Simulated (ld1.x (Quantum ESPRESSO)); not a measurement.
# A TM potential for Br, from input to tests

Aim: build the potential from the settings below, then test how well it stands in for the atom: other configurations, scattering, ghost states and the plane-wave cutoff that it needs.

The numbers are computed with ld1.x (Quantum ESPRESSO) 7.5 (PBE, scalar-relativistic, spin-unpolarised reference atom).

### 1 The design

The settings as typed:

- element: bromine (Br, Z = 35)
- type: norm-conserving Troullier–Martins (Kleinman–Bylander form)
- frozen core: [Ar] 3d10
- valence charge: 7
- reference configuration: 4s2 4p5
- partial waves: 4p (bound): rc 1.45 bohr; 4d channel at 0.05 Ry: rc 1.25 bohr; 4s (bound): rc 1.05 bohr
- local potential: the s channel
- core correction: a·sin(br)/r model core inside 0.90 bohr

### 2 Generating the potential

Contents of Br.in:

```
 &input
   title='Br', zed=35., rel=1, dft='PBE', iswitch=3,
   config='[Ar] 3d10 4s2 4p5 4d-2',
   nld=3, rlderiv=1.60, eminld=-3.0, emaxld=5.0, deld=0.02
 /
 &inputp
   pseudotype=2, tm=.true., lloc=0,
   nlcc=.true., rcore=0.90,
   file_pseudopw='Br.UPF', file_wfcaegen='ae.wfc', file_wfcncgen='nc.wfc', file_beta='beta', file_chi='chi'
 /
3
4P  2  1   5.00   0.00  1.45  1.45  0.0
4D  3  2  -2.00   0.05  1.25  1.25  0.0
4S  1  0   2.00   0.00  1.05  1.05  0.0
 &test
   configts(1)='4s2 4p5'
 /
```

Launch:

```bash
$ ld1.x < Br.in > Br.out
```

Output in Br.out (without the banner and most projector matrices):

```text
     Program LD1 v.7.5
     --------------------------- All-electron run ----------------------------

     Br
     scalar relativistic calculation

     atomic number is 35.00
     dft =PBE   lsd =0 sic =0 latt =0  beta=0.20 tr2=1.0E-14
     Exchange-correlation= PBE
                           (   1   4   3   4   0   0   0)
     mesh =1213 r(mesh) =  98.95369 a.u. xmin = -7.00 dx = 0.01250
     1 Ry =  13.60569312 eV, c = 137.03599908

     n l     nl                  e(Ry)          e(Ha)          e(eV)
     1 0     1S 1( 2.00)      -978.8645      -489.4322    -13318.1300
     2 0     2S 1( 2.00)      -127.3806       -63.6903     -1733.1013
     2 1     2P 1( 6.00)      -112.3470       -56.1735     -1528.5587
     3 0     3S 1( 2.00)       -17.4982        -8.7491      -238.0753
     3 1     3P 1( 6.00)       -12.7514        -6.3757      -173.4923
     3 2     3D 1(10.00)        -4.9037        -2.4519       -66.7184
     4 0     4S 1( 2.00)        -1.4798        -0.7399       -20.1342
     4 1     4P 1( 5.00)        -0.5777        -0.2888        -7.8596

     final scf error:  9.2E-15 reached in  38 iterations

     Etot =   -5212.829535 Ry,   -2606.414768 Ha,  -70924.158959 eV

     Ekin =    5325.613312 Ry,    2662.806656 Ha,   72458.660419 eV
     Encl =  -12569.667307 Ry,   -6284.833654 Ha, -171019.036043 eV
     Eh   =    2215.406330 Ry,    1107.703165 Ha,   30142.138670 eV
     Exc  =    -184.181870 Ry,     -92.090935 Ha,   -2505.922004 eV

     normalization and overlap integrals

     s(1S/1S) =  1.000000  <r> =   0.0427  <r2> =    0.0025  r(max) =   0.0279
     s(2S/2S) =  1.000000  <r> =   0.1895  <r2> =    0.0424  r(max) =   0.1584
     s(2P/2P) =  1.000000  <r> =   0.1654  <r2> =    0.0335  r(max) =   0.1280
     s(3S/3S) =  1.000000  <r> =   0.5514  <r2> =    0.3498  r(max) =   0.4817
     s(3P/3P) =  1.000000  <r> =   0.5641  <r2> =    0.3728  r(max) =   0.4817
     s(3D/3D) =  1.000000  <r> =   0.5904  <r2> =    0.4326  r(max) =   0.4305
     s(4S/4S) =  1.000000  <r> =   1.6749  <r2> =    3.2214  r(max) =   1.4115
     s(4P/4P) =  1.000000  <r> =   2.1055  <r2> =    5.2358  r(max) =   1.6606

     ------------------------ End of All-electron run ------------------------

     --------------------- Generating NC pseudopotential ---------------------

      Generating local pot.: lloc=0, matching radius rcloc =   1.0500

      Computing core charge for nlcc:

       r > 0.90 : true rho core
       r < 0.90 : rho core = a sin(br)/r    a=  20.59  b=   2.93

      Integrated core pseudo-charge :   8.63

      Wfc   4P  rcut= 1.447  Using Troullier-Martins method

      Wfc   4D  rcut= 1.246  Using Troullier-Martins method

     ------------------- End of pseudopotential generation -------------------

     [... the all-electron block is printed once more ...]


     Computing logarithmic derivative in   1.60950
     Computing logarithmic derivative in   1.60950
     Computing the partial wave expansion
       no projector for channel:   0
     R is outside the sphere for l=    1 j= 0.00
     R is outside the sphere for l=    2 j= 0.00

     ---------------------- Testing the pseudopotential ----------------------

     Br
     scalar relativistic calculation

     atomic number is 35.00   valence charge is  7.00
     dft =PBE   lsd =0 sic =0 latt =0  beta=0.20 tr2=1.0E-14
     mesh =1213 r(mesh) =  98.95369 xmin = -7.00 dx = 0.01250

     n l     nl             e AE (Ry)        e PS (Ry)    De AE-PS (Ry)
     1 0     4S   1( 2.00)       -1.47984       -1.47981       -0.00003
     2 1     4P   1( 5.00)       -0.57767       -0.57767       -0.00000

     eps = 8.4E-15  iter = 12

     Etot =   -5212.829535 Ry,   -2606.414768 Ha,  -70924.158959 eV
     Etotps =   -44.082203 Ry,     -22.041101 Ha,    -599.768921 eV

     Ekin =       8.988371 Ry,       4.494185 Ha,     122.293016 eV
     Encl =     -51.755172 Ry,     -25.877586 Ha,    -704.164993 eV
     Ehrt =      22.384104 Ry,      11.192052 Ha,     304.551254 eV
     Ecxc =     -23.136031 Ry,     -11.568016 Ha,    -314.781738 eV
     (Ecc =     -17.072371 Ry,      -8.536185 Ha,    -232.281437 eV)
     Epseu=      -0.563474 Ry,      -0.281737 Ha,      -7.666460 eV

     ---------------------- End of pseudopotential test ----------------------
```

It took 2.1 s on 1 thread of AMD EPYC 9R45, shared host. (Generation and the later configuration tests together.)

All-electron and pseudo partial waves u(r) = r·R(r), from the program's wave files:

| r (bohr) | 4s AE | 4s PS |
| --- | --- | --- |
| 0.072 | 0.1070 | 0.0919 |
| 0.145 | 0.2537 | 0.1732 |
| 0.217 | 0.0276 | 0.2317 |
| 0.290 | -0.2428 | 0.2646 |
| 0.362 | -0.3982 | 0.2732 |
| 0.435 | -0.4227 | 0.2667 |
| 0.507 | -0.3469 | 0.2569 |
| 0.580 | -0.2087 | 0.2540 |
| 0.652 | -0.0446 | 0.2663 |
| 0.725 | 0.1270 | 0.3012 |
| 0.798 | 0.2890 | 0.3637 |
| 0.870 | 0.4314 | 0.4520 |
| 0.942 | 0.5528 | 0.5550 |
| 1.015 | 0.6534 | 0.6534 |
| 1.088 | 0.7323 | 0.7323 |
| 1.160 | 0.7904 | 0.7904 |
| 1.232 | 0.8312 | 0.8312 |
| 1.305 | 0.8568 | 0.8568 |
| 1.378 | 0.8691 | 0.8691 |
| 1.450 | 0.8699 | 0.8699 |
| 1.522 | 0.8617 | 0.8617 |
| 1.595 | 0.8456 | 0.8456 |
| 1.668 | 0.8236 | 0.8236 |
| 1.740 | 0.7973 | 0.7973 |
| 1.812 | 0.7676 | 0.7676 |
| 1.885 | 0.7351 | 0.7351 |

### 3 Configuration tests

Contents of Br.test.in:

```
 &input
   title='Br', zed=35., rel=1, dft='PBE', iswitch=2,
   config='[Ar] 3d10 4s2 4p5 4d-2'
 /
 &test
   file_pseudo='Br.UPF', nconf=8,
   configts(1)='4s2 4p5',
   configts(2)='4s2 4p4',
   configts(3)='4s2 4p3',
   configts(4)='4s2 4p2',
   configts(5)='4s2 4p1',
   configts(6)='4s2 4p5.3',
   configts(7)='4s1 4p6',
   configts(8)='4s1 4p5'
 /
```

Launch:

```bash
$ ld1.x < Br.test.in > Br.test.out
```

Br.test.out, the pseudopotential blocks:

```text
     ---------------------- Testing the pseudopotential ----------------------

     Br
     scalar relativistic calculation

     atomic number is 35.00   valence charge is  7.00
     dft =PBE   lsd =0 sic =0 latt =0  beta=0.20 tr2=1.0E-14
     mesh =1213 r(mesh) =  98.95369 xmin = -7.00 dx = 0.01250

     n l     nl             e AE (Ry)        e PS (Ry)    De AE-PS (Ry)
     1 0     4S   1( 2.00)       -1.47984       -1.47981       -0.00003
     2 1     4P   1( 5.00)       -0.57767       -0.57767       -0.00000

     eps = 8.3E-15  iter = 12

     Etot =   -5212.829535 Ry,   -2606.414768 Ha,  -70924.158959 eV
     Etotps =   -44.082203 Ry,     -22.041101 Ha,    -599.768921 eV

     Ekin =       8.988371 Ry,       4.494185 Ha,     122.293016 eV
     Encl =     -51.755172 Ry,     -25.877586 Ha,    -704.164993 eV
     Ehrt =      22.384104 Ry,      11.192052 Ha,     304.551254 eV
     Ecxc =     -23.136031 Ry,     -11.568016 Ha,    -314.781738 eV
     (Ecc =     -17.072371 Ry,      -8.536185 Ha,    -232.281437 eV)
     Epseu=      -0.563474 Ry,      -0.281737 Ha,      -7.666460 eV

     ---------------------- End of pseudopotential test ----------------------

     ---------------------- Testing the pseudopotential ----------------------

     Br
     [...]
     n l     nl             e AE (Ry)        e PS (Ry)    De AE-PS (Ry)
     1 0     4S   1( 2.00)       -2.23398       -2.23741        0.00343
     2 1     4P   1( 4.00)       -1.28406       -1.28603        0.00197

     eps = 1.4E-15  iter = 14

     Etot =   -5211.906836 Ry,   -2605.953418 Ha,  -70911.604995 eV
     Etotps =   -43.158442 Ry,     -21.579221 Ha,    -587.200519 eV
     dEtot_ae =       0.922699 Ry
     dEtot_ps =       0.923760 Ry,   Delta E=      -0.001061 Ry

     [...]
     ---------------------- End of pseudopotential test ----------------------

     ---------------------- Testing the pseudopotential ----------------------

     Br
     [...]
     n l     nl             e AE (Ry)        e PS (Ry)    De AE-PS (Ry)
     1 0     4S   1( 2.00)       -3.07502       -3.08308        0.00805  !
     2 1     4P   1( 3.00)       -2.07453       -2.07863        0.00411

     eps = 5.2E-16  iter = 14

     Etot =   -5210.233974 Ry,   -2605.116987 Ha,  -70888.844544 eV
     Etotps =   -41.482189 Ry,     -20.741095 Ha,    -564.393940 eV
     dEtot_ae =       2.595562 Ry
     dEtot_ps =       2.600013 Ry,   Delta E=      -0.004452 Ry

     [...]
     ---------------------- End of pseudopotential test ----------------------

     ---------------------- Testing the pseudopotential ----------------------

     Br
     [...]
     n l     nl             e AE (Ry)        e PS (Ry)    De AE-PS (Ry)
     1 0     4S   1( 2.00)       -3.98388       -3.99582        0.01193  !
     2 1     4P   1( 2.00)       -2.93163       -2.93557        0.00394

     eps = 6.8E-15  iter = 10

     Etot =   -5207.736308 Ry,   -2603.868154 Ha,  -70854.862071 eV
     Etotps =   -38.979757 Ry,     -19.489879 Ha,    -530.346613 eV
     dEtot_ae =       5.093227 Ry
     dEtot_ps =       5.102446 Ry,   Delta E=      -0.009218 Ry

     [...]
     ---------------------- End of pseudopotential test ----------------------

     ---------------------- Testing the pseudopotential ----------------------

     Br
     [...]
     n l     nl             e AE (Ry)        e PS (Ry)    De AE-PS (Ry)
     1 0     4S   1( 2.00)       -4.94764       -4.96000        0.01237  !
     2 1     4P   1( 1.00)       -3.84312       -3.84098       -0.00214

     eps = 2.3E-16  iter =  9

     Etot =   -5204.353576 Ry,   -2602.176788 Ha,  -70808.837653 eV
     Etotps =   -35.594892 Ry,     -17.797446 Ha,    -484.293179 eV
     dEtot_ae =       8.475960 Ry
     dEtot_ps =       8.487311 Ry,   Delta E=      -0.011351 Ry

     [...]
     ---------------------- End of pseudopotential test ----------------------

     ---------------------- Testing the pseudopotential ----------------------

     Br
     [...]
     n l     nl             e AE (Ry)        e PS (Ry)    De AE-PS (Ry)
     1 0     4S   1( 2.00)       -1.27532       -1.27466       -0.00066
     2 1     4P   1( 5.30)       -0.38640       -0.38606       -0.00034

     eps = 4.2E-16  iter = 14

     Etot =   -5212.973845 Ry,   -2606.486922 Ha,  -70926.122387 eV
     Etotps =   -44.226482 Ry,     -22.113241 Ha,    -601.731947 eV
     dEtot_ae =      -0.144309 Ry
     dEtot_ps =      -0.144280 Ry,   Delta E=      -0.000030 Ry

     [...]
     ---------------------- End of pseudopotential test ----------------------

     ---------------------- Testing the pseudopotential ----------------------

     Br
     [...]
     n l     nl             e AE (Ry)        e PS (Ry)    De AE-PS (Ry)
     1 0     4S   1( 1.00)       -1.53798       -1.54331        0.00533  !
     2 1     4P   1( 6.00)       -0.62168       -0.62319        0.00151

     eps = 4.7E-15  iter =  9

     Etot =   -5211.920279 Ry,   -2605.960139 Ha,  -70911.787892 eV
     Etotps =   -43.171136 Ry,     -21.585568 Ha,    -587.373229 eV
     dEtot_ae =       0.909257 Ry
     dEtot_ps =       0.911067 Ry,   Delta E=      -0.001810 Ry

     [...]
     ---------------------- End of pseudopotential test ----------------------

     ---------------------- Testing the pseudopotential ----------------------

     Br
     [...]
     n l     nl             e AE (Ry)        e PS (Ry)    De AE-PS (Ry)
     1 0     4S   1( 1.00)       -2.29409       -2.30515        0.01106  !
     2 1     4P   1( 5.00)       -1.33246       -1.33705        0.00459

     eps = 6.6E-15  iter =  8

     Etot =   -5210.951055 Ry,   -2605.475528 Ha,  -70898.600937 eV
     Etotps =   -42.198818 Ry,     -21.099409 Ha,    -574.144165 eV
     dEtot_ae =       1.878480 Ry
     dEtot_ps =       1.883385 Ry,   Delta E=      -0.004905 Ry

     [...]
     ---------------------- End of pseudopotential test ----------------------
```

Excitation and ionisation energies from 4s2 4p5, with the error of the potential.

```tsv
valence configuration	charge	ΔE all-electron (eV)	error AE − PS (meV)
4s2 4p4	+1	12.554	-14
4s2 4p3	+2	35.314	-61
4s2 4p2	+3	69.297	-125
4s2 4p1	+4	115.321	-154
4s2 4p5.3	-0.3	-1.963	-0.4
4s1 4p6	0	12.371	-25
4s1 4p5	+1	25.558	-67
```

### 4 Scattering by logarithmic derivatives

Taken from the files of the generation run. The phase is arctan(r·u′/u) with u = r·R, unwrapped, with energies in Ry. A pole is an energy at which the radial function vanishes at the test radius. The pseudo phase is shifted by a multiple of π to meet the all-electron one at the reference energy. Levels narrower than the energy grid can be missing from the poles. The last column is the largest difference on the grid between −1 and +1 Ry.

```tsv
channel	radius (bohr)	reference (Ry)	poles AE	poles PS	window around the reference with phases within 0.05 rad (Ry)	largest difference near zero (rad)
s	1.61	-1.48	3.50	2.08	below 1.5	0.032
p	1.61	-0.58	none	none	-2.8 to 2.0	0.039
d	1.61	0.05	none	none	below 2.1	0.003
```

Phases (rad) along the scan:

| E (Ry) | p AE | p PS | d AE | d PS |
| --- | --- | --- | --- | --- |
| -3.00 | 1.068 | 1.123 | 1.288 | 1.326 |
| -2.52 | 0.996 | 1.038 | 1.262 | 1.281 |
| -2.04 | 0.894 | 0.925 | 1.234 | 1.245 |
| -1.56 | 0.744 | 0.764 | 1.203 | 1.209 |
| -1.08 | 0.514 | 0.521 | 1.166 | 1.169 |
| -0.60 | 0.168 | 0.168 | 1.120 | 1.121 |
| -0.12 | -0.268 | -0.259 | 1.062 | 1.062 |
| 0.36 | -0.662 | -0.635 | 0.984 | 0.984 |
| 0.84 | -0.938 | -0.898 | 0.875 | 0.878 |
| 1.32 | -1.117 | -1.072 | 0.716 | 0.727 |
| 1.80 | -1.237 | -1.188 | 0.476 | 0.506 |
| 2.28 | -1.322 | -1.271 | 0.127 | 0.192 |
| 2.76 | -1.384 | -1.331 | -0.293 | -0.193 |
| 3.24 | -1.432 | -1.378 | -0.664 | -0.556 |
| 3.72 | -1.470 | -1.415 | -0.926 | -0.830 |
| 4.20 | -1.502 | -1.445 | -1.100 | -1.017 |
| 4.68 | -1.529 | -1.470 | -1.218 | -1.146 |

### 5 Cutoff and ghost test in a Bessel basis

This step uses the generator's waves and projectors in a separate script. Basis: spherical Bessel functions vanishing at 20 bohr, q² up to the cutoff; potential fixed at the reference.

All-electron valence levels (Ry): 4p -0.5777, 4s -1.4798. The lowest levels of each channel (Ry) by cutoff; the last column sums, over occupied levels, occupation times the distance from the level at 400 Ry. A positive value at high cutoff is not a bound level.

| cutoff (Ry) | p #1 | p #2 | d #1 | s #1 | f #1 | Σ f·Δε (mRy) |
| --- | --- | --- | --- | --- | --- | --- |
| 8 | -0.5690 | 0.0311 | 0.0704 | -1.1167 | 0.1178 | 769.1 |
| 25 | -0.5767 | 0.0307 | 0.0703 | -1.2934 | 0.1178 | 377.5 |
| 50 | -0.5774 | 0.0292 | 0.0701 | -1.4225 | 0.1178 | 115.9 |
| 100 | -3.9985 | -0.5776 | 0.0699 | -1.4747 | 0.1178 | 10.1 |
| 110 | -4.0119 | -0.5777 | 0.0697 | -1.4756 | 0.1178 | 8.3 |
| 180 | -4.7610 | -0.5777 | -2.7162 | -1.4778 | 0.1178 | 3.7 |
| 300 | -4.9470 | -0.5777 | -3.8472 | -1.4794 | 0.1178 | 0.6 |
| 400 | -4.9921 | -0.5777 | -3.8480 | -1.4797 | 0.1178 | 0.0 |

The sum stays within 10 mRy from 110 Ry and within 1 mRy from 300 Ry. The sum leaves out empty levels, which can need more. Ghost test: ghost states, bound below the all-electron valence or empty levels of the same l: p at -67.9 eV, d at -52.4 eV.

### 6 Summary of results

| quantity | value |
| --- | --- |
| cutoffs for 10 and 1 mRy, occupied levels | 110 Ry and 300 Ry |
| bound ghosts | p at -67.92 eV, d at -52.35 eV |
| largest test error (AE − PS) | -154 meV, for 4s2 4p1 |
| largest phase difference near zero energy, channels read | 0.039 rad |

**Reading.** A bound ghost (p, d) makes it unfit for use: electrons can fall into a state that the atom doesn't have. The worst unpolarised test, 4s2 4p1, is off by 154 meV on 115.3 eV; by total energies transferability rates as fair for so large an energy. That test lies far up in energy; among those under 40 eV, nearer to bonding, the largest error is 67 meV. By its cutoff, 110 Ry for the looser tolerance, it is hard. The tighter tolerance needs 300 Ry, and converged work needs a cutoff nearer that. The slowest occupied level is 4s: taken alone it needs 230 Ry to come within 1 mRy, against 25 Ry for 4p. Of the channels read, p scatters worst near zero energy, by up to 0.04 rad. All of this concerns the isolated atom, not yet a solid.
